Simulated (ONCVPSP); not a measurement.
# Pseudopotential generation for Te: ONCV, PBE

Aim: build the potential from the settings below, then test how well it stands in for the atom: other configurations, scattering, ghost states and the plane-wave cutoff that it needs.

Method: ONCVPSP 4.0.1, PBE, scalar-relativistic.

**1. Settings**

Typed settings, in words:

```json
{"element": "tellurium (Te, Z = 52)", "type": "optimised norm-conserving Vanderbilt (ONCV)", "frozen core": "[Kr] 4d10", "valence charge": "6", "reference configuration": "5s2 5p4", "partial waves": "5s: rc 1.65 bohr, ncon 5, nbas 9, qcut 3.3 1/bohr, 2 projectors, debl 2.6 Ha; 5p: rc 1.70 bohr, ncon 4, nbas 7, qcut 4.6 1/bohr, 3 projectors, debl 2.9 Ha; d scattering state at 0.05 Ha: rc 1.85 bohr, ncon 4, nbas 8, qcut 5 1/bohr, 2 projectors, debl 1.7 Ha", "local potential": "polynomial inside 1.10 bohr (lpopt 5, dvloc0 -1 Ha)", "core correction": "not asked for"}
```

The outer shells as boxes (Hund's rule for the drawing; the calculation is spin-unpolarised):

```
[Kr] core
4d [↑↓][↑↓][↑↓][↑↓][↑↓]
5s [↑↓]
5p [↑↓][↑ ][↑ ]
```

**2. Generation**

Contents of Te.dat:

```
# ATOM AND REFERENCE CONFIGURATION
# atsym  z   nc   nv     iexc    psfile
  Te 52.00    9    2        4      upf
#
#   n    l    f
    1    0    2.00
    2    0    2.00
    2    1    6.00
    3    0    2.00
    3    1    6.00
    3    2   10.00
    4    0    2.00
    4    1    6.00
    4    2   10.00
    5    0    2.00
    5    1    4.00
#
# PSEUDOPOTENTIAL AND OPTIMIZATION
# lmax
    2
#
#   l,   rc,      ep,       ncon, nbas, qcut
    0    1.65    0.00    5    9    3.30
    1    1.70    0.00    4    7    4.60
    2    1.85    0.05    4    8    5.00
#
# LOCAL POTENTIAL
# lloc, lpopt,  rc(5),   dvloc0
    4    5    1.10   -1.00
#
# VANDERBILT-KLEINMAN-BYLANDER PROJECTORs
# l, nproj, debl
    0    2    2.60
    1    3    2.90
    2    2    1.70
#
# MODEL CORE CHARGE
# icmod, fcfact, rcfact
    0    0.00    0.00
#
# LOG DERIVATIVE ANALYSIS
# epsh1, epsh2, depsh
   -2.00    5.00    0.02
#
# OUTPUT GRID
# rlmax, drl
    6.00    0.01
#
# TEST CONFIGURATIONS
# ncnf
    4
# nvcnf
#   n    l    f
    2
    5    0    2.00
    5    1    3.00
#
    2
    5    0    2.00
    5    1    2.00
#
    2
    5    0    2.00
    5    1    1.00
#
    2
    5    0    1.00
    5    1    5.00
#
```

On the command line:

```
$ oncvpsp.x < Te.dat > Te.out
```

Output in Te.out (without the consistency checks and plot data):

```text
ONCVPSP  (Optimized Norm-Conservinng Vanderbilt PSeudopotential)
scalar-relativistic version 4.0.1

#   n    l    f        energy (Ha)
    1    0    2.00    -1.1623554E+03
    2    0    2.00    -1.7824669E+02
    2    1    6.00    -1.6000618E+02
    3    0    2.00    -3.5471808E+01
    3    1    6.00    -2.9543182E+01
    3    2   10.00    -2.0581524E+01
    4    0    2.00    -6.0411404E+00
    4    1    6.00    -4.2044566E+00
    4    2   10.00    -1.5307180E+00
    5    0    2.00    -5.5523108E-01
    5    1    4.00    -2.1877984E-01

Reference configufation results
  iterations    25
  all-electron total energy (Ha)   -6.79448158D+03

Begin loop to  construct optimized pseudo wave functions
and semi-local pseudopoentials for all angular momenta

   Wellstate for l =  0  n =  7
     eigenvalue =   2.0448
     asymptotic potential =   2.5448
     half-point radius =  3.8549

Calculating optimized projector #   1

 for l=   0

    Fraction of norm inside rc  0.281144
    Optimizing pswf for qcut=   3.30 a_B^-1,  ecut=   5.44 Ha
    Residual kinetic energy error=  9.19D-03 Ha

    Energy error per electron        Cutoff
         Ha          eV             Ha
         0.01000     0.27211        5.44
         0.00100     0.02721       49.30
         0.00010     0.00272       81.68
         0.00001     0.00027       91.82

Calculating optimized projector #   2

 for l=   0

    Fraction of norm inside rc  0.093148
    Optimizing pswf for qcut=   3.30 a_B^-1,  ecut=   5.44 Ha
    Residual kinetic energy error=  7.12D-02 Ha

    Energy error per electron        Cutoff
         Ha          eV             Ha
         0.01000     0.27211       30.22
         0.00100     0.02721       96.94
         0.00010     0.00272      111.67
         0.00001     0.00027      122.17

   Wellstate for l =  1  n =  7
     eigenvalue =   2.6812
     asymptotic potential =   3.1812
     half-point radius =  3.6732

   Wellstate for l =  1  n =  8
     eigenvalue =   5.5812
     asymptotic potential =   6.0812
     half-point radius =  3.3972

Calculating optimized projector #   1

 for l=   1

    Fraction of norm inside rc  0.145634
    Optimizing pswf for qcut=   4.60 a_B^-1,  ecut=  10.59 Ha
    Residual kinetic energy error=  2.25D-03 Ha

    Energy error per electron        Cutoff
         Ha          eV             Ha
         0.01000     0.27211        2.43
         0.00100     0.02721       27.84
         0.00010     0.00272       50.56
         0.00001     0.00027       70.97

Calculating optimized projector #   2

 for l=   1

    Fraction of norm inside rc  0.108632
    Optimizing pswf for qcut=   4.60 a_B^-1,  ecut=  10.59 Ha
    Residual kinetic energy error=  5.32D-02 Ha

    Energy error per electron        Cutoff
         Ha          eV             Ha
         0.01000     0.27211       15.97
         0.00100     0.02721       54.86
         0.00010     0.00272       70.09
         0.00001     0.00027       92.40

Calculating optimized projector #   3

 for l=   1

    Fraction of norm inside rc  0.072888
    Optimizing pswf for qcut=   4.60 a_B^-1,  ecut=  10.59 Ha
    Residual kinetic energy error=  3.37D-01 Ha

    Energy error per electron        Cutoff
         Ha          eV             Ha
         0.01000     0.27211       19.36
         0.00100     0.02721       50.51
         0.00010     0.00272       88.28
         0.00001     0.00027      104.41

   Wellstate for l =  2  n =  5
     eigenvalue =   0.0500
     asymptotic potential =   0.5500
     half-point radius = 22.8436

   Wellstate for l =  2  n =  6
     eigenvalue =   1.7500
     asymptotic potential =   2.2500
     half-point radius =  3.6406

Calculating optimized projector #   1

 for l=   2

    Fraction of norm inside rc  0.006785
    Optimizing pswf for qcut=   5.00 a_B^-1,  ecut=  12.51 Ha
    Residual kinetic energy error=  1.55D-03 Ha

    Energy error per electron        Cutoff
         Ha          eV             Ha
         0.01000     0.27211        1.64
         0.00100     0.02721       14.70
         0.00010     0.00272       63.07
         0.00001     0.00027       75.85

Calculating optimized projector #   2

 for l=   2

    Fraction of norm inside rc  0.172297
    Optimizing pswf for qcut=   5.00 a_B^-1,  ecut=  12.51 Ha
    Residual kinetic energy error=  5.24D-02 Ha

    Energy error per electron        Cutoff
         Ha          eV             Ha
         0.01000     0.27211       49.28
         0.00100     0.02721       87.56
         0.00010     0.00272      110.66
         0.00001     0.00027      163.66

Construct Vanderbilt / Kleinmman-Bylander projectors

B matrix Hermiticity error, ll=   0
   1   2   -2.0352E-04

  Orthonormal projector coefficients  2.6516E+01  4.6340E+00

B matrix Hermiticity error, ll=   1
   1   2   -1.7865E-04
   1   3    3.3830E-04
   2   3    1.9647E-04

  Orthonormal projector coefficients  1.3782E+01 -1.0006E+01  4.2312E+00

B matrix Hermiticity error, ll=   2
   1   2    2.6366E-05

  Orthonormal projector coefficients -1.3950E+01  4.5039E+00

Pseudoatom total energy   -8.061265

Diagnostic tests using Vanderbilt-Kleinman-Bylander pseudopotentials
  1 or more projectors used as specified by nproj input data

   l    rcore       rmatch      e in        delta e   norm test  slope test

   0   1.6515731   1.7017185  -0.5552311  -0.0000015   1.0000700   1.0000326
   0   1.6515731   1.7017185   2.0447689   0.0000080   1.0002929   1.0002929

   1   1.7017185   1.7533863  -0.2187798   0.0000041   1.0000456   1.0000347
run_diag: lschvkbbe ERROR   2   2   1  60  2.68122016E+00  2.36309815E+00
   1   1.7017185   1.7533863   2.6812202  -0.3181220   0.1218359   0.1753895
run_diag: lschvkbbe ERROR   3   3   1  60  5.58122017E+00  4.97309815E+00
   1   1.7017185   1.7533863   5.5812202  -0.6081220   0.4547489   0.2978729

   2   1.8503737   1.9065550   0.0500000   0.0000102   1.0003958   1.0003958
run_diag: lschvkbbe ERROR   2   3   2  60  1.75000001E+00  1.52500001E+00
   2   1.8503737   1.9065550   1.7500000  -0.2250000   0.1068097   0.3308973

 Testing for bound ghosts
   n   l    E NL Schr. Eq   E Basis Diag.   E Cutoff

       0                       -2.730846    127.01  WARNING - GHOST(-)
   1   0       -0.555233       -0.549518    127.01

       1                       -4.133306    103.46  WARNING - GHOST(-)
   2   1       -0.218776       -0.194649    103.46

       2                       -1.298557     99.22  WARNING - GHOST(-)

 Testing for highly-localized positive-energy ghosts
       l    <radius>/rc     E Basis Diag.   E Cutoff

       1        0.899552       26.839871    103.46  WARNING - GHOST(+)

       2        0.908336        6.970722     99.22  WARNING - GHOST(+)

Test configuration 0

   n   l     f        eae           eps        diff
   1   0  2.0000-1162.35542702
   2   0  2.0000 -178.24669001
   2   1  6.0000 -160.00617970
   3   0  2.0000  -35.47180848
   3   1  6.0000  -29.54318162
   3   2 10.0000  -20.58152409
   4   0  2.0000   -6.04114043
   4   1  6.0000   -4.20445660
   4   2 10.0000   -1.53071796
   5   0  2.0000   -0.55523108   -0.55523254   -1.46D-06
   5   1  4.0000   -0.21877984   -0.21877572    4.12D-06

    Total energies and differences
      AE_ref= -6.79448158D+03  AE_tst= -6.79448158D+03  dif=  0.00D+00
      PS_ref= -8.06126464D+00  PS_tst= -8.06126464D+00  dif= -1.42D-14
      PSP excitation error=  1.42D-14

Test configuration 1

   n   l     f        eae           eps        diff
   1   0  2.0000-1162.69189848
   2   0  2.0000 -178.58157394
   2   1  6.0000 -160.34125294
   3   0  2.0000  -35.80595409
   3   1  6.0000  -29.87734254
   3   2 10.0000  -20.91568308
   4   0  2.0000   -6.37386034
   4   1  6.0000   -4.53702394
   4   2 10.0000   -1.86233163
   5   0  2.0000   -0.86152193   -0.86197920   -4.57D-04
   5   1  3.0000   -0.50283714   -0.50324091   -4.04D-04

    Total energies and differences
      AE_ref= -6.79448158D+03  AE_tst= -6.79412405D+03  dif=  3.58D-01
      PS_ref= -8.06126464D+00  PS_tst= -7.70347851D+00  dif=  3.58D-01
      PSP excitation error= -2.55D-04

Test configuration 2

   n   l     f        eae           eps        diff
   1   0  2.0000-1163.08063762
   2   0  2.0000 -178.96723614
   2   1  6.0000 -160.72726474
   3   0  2.0000  -36.19016583
   3   1  6.0000  -30.26158127
   3   2 10.0000  -21.29992836
   4   0  2.0000   -6.75512185
   4   1  6.0000   -4.91791573
   4   2 10.0000   -2.24124864
   5   0  2.0000   -1.20225398   -1.20347510   -1.22D-03
   5   1  2.0000   -0.81967105   -0.82081982   -1.15D-03

    Total energies and differences
      AE_ref= -6.79448158D+03  AE_tst= -6.79346532D+03  dif=  1.02D+00
      PS_ref= -8.06126464D+00  PS_tst= -7.04380750D+00  dif=  1.02D+00
      PSP excitation error= -1.19D-03

Test configuration 3

   n   l     f        eae           eps        diff
   1   0  2.0000-1163.51337061
   2   0  2.0000 -179.39520717
   2   1  6.0000 -161.15576470
   3   0  2.0000  -36.61586663
   3   1  6.0000  -30.68732196
   3   2 10.0000  -21.72568818
   4   0  2.0000   -7.17609758
   4   1  6.0000   -5.33824560
   4   2 10.0000   -2.65840698
   5   0  2.0000   -1.56894548   -1.57042296   -1.48D-03
   5   1  1.0000   -1.16154976   -1.16287092   -1.32D-03

    Total energies and differences
      AE_ref= -6.79448158D+03  AE_tst= -6.79247682D+03  dif=  2.00D+00
      PS_ref= -8.06126464D+00  PS_tst= -6.05368569D+00  dif=  2.01D+00
      PSP excitation error= -2.82D-03

Test configuration 4

   n   l     f        eae           eps        diff
   1   0  2.0000-1162.40812514
   2   0  2.0000 -178.29854128
   2   1  6.0000 -160.05785348
   3   0  2.0000  -35.52435785
   3   1  6.0000  -29.59569651
   3   2 10.0000  -20.63399246
   4   0  2.0000   -6.09306515
   4   1  6.0000   -4.25598683
   4   2 10.0000   -1.58011853
   5   0  1.0000   -0.58277305   -0.58242127    3.52D-04
   5   1  5.0000   -0.23902505   -0.23902063    4.42D-06

    Total energies and differences
      AE_ref= -6.79448158D+03  AE_tst= -6.79414146D+03  dif=  3.40D-01
      PS_ref= -8.06126464D+00  PS_tst= -7.72127761D+00  dif=  3.40D-01
      PSP excitation error=  1.33D-04
```

Run time: 4.2 s. Hardware: 1 thread, shared host.

Partial waves on a coarse radial grid (AE all-electron, PS pseudo):

```csv
r (bohr),5s AE,5s PS,5p AE,5p PS
0.093,-0.1619,0.0085,-0.0860,0.0030
0.185,0.1843,0.0223,0.1607,0.0110
0.278,0.2288,0.0425,0.1684,0.0228
0.370,-0.0056,0.0662,0.0041,0.0369
0.463,-0.2533,0.0925,-0.1730,0.0542
0.555,-0.3839,0.1239,-0.2817,0.0759
0.648,-0.3874,0.1657,-0.3110,0.1044
0.740,-0.2953,0.2181,-0.2743,0.1395
0.833,-0.1471,0.2773,-0.1934,0.1800
0.925,0.0208,0.3360,-0.0899,0.2219
1.018,0.1891,0.3940,0.0235,0.2633
1.110,0.3406,0.4541,0.1344,0.3028
1.203,0.4719,0.5218,0.2390,0.3433
1.295,0.5777,0.5940,0.3317,0.3869
1.388,0.6607,0.6639,0.4133,0.4360
1.480,0.7210,0.7213,0.4816,0.4880
1.573,0.7625,0.7624,0.5387,0.5394
1.665,0.7868,0.7867,0.5840,0.5839
1.758,0.7974,0.7974,0.6196,0.6196
1.850,0.7964,0.7963,0.6458,0.6458
1.943,0.7859,0.7859,0.6642,0.6642
2.035,0.7682,0.7681,0.6754,0.6753
2.128,0.7445,0.7445,0.6805,0.6805
2.220,0.7169,0.7168,0.6804,0.6803
2.313,0.6859,0.6858,0.6758,0.6758
2.405,0.6532,0.6531,0.6675,0.6675
```

**3. The configuration tests of the same run**

Excitation and ionisation energies from 5s2 5p4, with the error of the potential.

```csv
valence configuration,charge,ΔE all-electron (eV),error AE − PS (meV)
5s2 5p3,+1,9.729,-6.9
5s2 5p2,+2,27.654,-32
5s2 5p1,+3,54.552,-77
5s1 5p5,0,9.255,+3.6
```

**4. Does it scatter like the atom?**

Taken from the files of the generation run. The phase is arctan(r·R′/R) of the radial function R, unwrapped, with energies in Ha. A pole is an energy at which the radial function vanishes at the test radius. The pseudo phase is shifted by a multiple of π to meet the all-electron one at the reference energy. Levels narrower than the energy grid can be missing from the poles. The last column is the largest difference on the grid between −0.5 and +0.5 Ha.

| channel | radius (bohr) | reference (Ha) | poles AE | poles PS | window around the reference with phases within 0.05 rad (Ha) | largest difference near zero (rad) |
| --- | --- | --- | --- | --- | --- | --- |
| s | 1.67 | -0.56 | 3.31 | 3.30 | the whole range | 0.000 |
| p | 1.72 | -0.22 | 4.07 | 4.07 | the whole range | 0.000 |
| d | 1.87 | 0.05 | -1.35, 4.65 | -1.17, 4.80 | above -1.0 | 0.002 |

Phases (rad) along the scan:

```csv
E (Ha),d AE,d PS,s AE,s PS
-1.98,0.802,1.112,0.873,0.889
-1.62,-1.052,0.742,0.672,0.680
-1.26,-1.640,-1.418,0.347,0.351
-0.90,-1.793,-1.763,-0.116,-0.115
-0.54,-1.898,-1.892,-0.579,-0.579
-0.18,-2.011,-2.011,-0.903,-0.903
0.18,-2.171,-2.171,-1.104,-1.104
0.54,-2.443,-2.442,-1.232,-1.232
0.90,-2.938,-2.935,-1.320,-1.320
1.26,-3.585,-3.583,-1.383,-1.383
1.62,-4.033,-4.033,-1.432,-1.432
1.98,-4.274,-4.273,-1.470,-1.470
2.34,-4.411,-4.410,-1.502,-1.502
2.70,-4.498,-4.496,-1.530,-1.530
3.06,-4.559,-4.556,-1.555,-1.555
3.42,-4.606,-4.600,-1.577,-1.578
3.78,-4.643,-4.636,-1.599,-1.601
4.14,-4.674,-4.665,-1.620,-1.624
4.50,-4.702,-4.692,-1.642,-1.649
4.86,-4.727,-4.717,-1.664,-1.678
```

**5. Plane-wave cutoff and ghosts**

Read off the output, the cutoffs (Ha) at which the residual kinetic energy of the hardest occupied pseudo-wave falls to 1 and 0.1 mHa per electron: 49 Ha and 82 Ha.

The program's own ghost test: GHOST(-) flagged for s at -74.3 eV, p at -112.5 eV, d at -35.3 eV; GHOST(+) flagged for p at 730.4 eV, d at 189.7 eV.

Cutoff (Ha) at which the first wave of each channel reaches a given error (Ha per electron):

```csv
error,s,p,d
1.0e-02,5.4,2.4,1.6
3.2e-03,13.7,6.1,10.2
1.0e-03,49.3,27.8,14.7
3.2e-04,74.4,45.3,43.8
1.0e-04,81.7,50.6,63.1
3.2e-05,86.8,54.9,68.8
1.0e-05,91.8,71.0,75.9
```

**6. Summary of results**

```
                                                quantity                                            value
  cutoffs for 1 and 0.1 mHa per electron, occupied waves                                  49 Ha and 82 Ha
                                            bound ghosts  s at -74.31 eV, p at -112.47 eV, d at -35.34 eV
                                          GHOST(+) flags                         p at 730 eV, d at 190 eV
                            largest test error (AE − PS)                             -77 meV, for 5s2 5p1
largest phase difference near zero energy, channels read                                        0.002 rad
```

In words: It has a bound ghost (s, p, d), a state that the atom doesn't have, and that rules the file out. Close by lies the frozen 4p level (-114.4 eV). The worst unpolarised test, 5s2 5p1, is off by 77 meV on 54.6 eV; by total energies transferability rates as fair. That test lies far up in energy; among those under 40 eV, nearer to bonding, the largest error is 32 meV. It counts as hard, with 49 Ha needed at the looser tolerance. At the looser tolerance the 5s wave is the slowest; 5p needs 28 Ha. Near zero energy the phases of the channels with partial waves agree within 0.002 rad. The program also flags highly localised states, GHOST(+) (p, d).
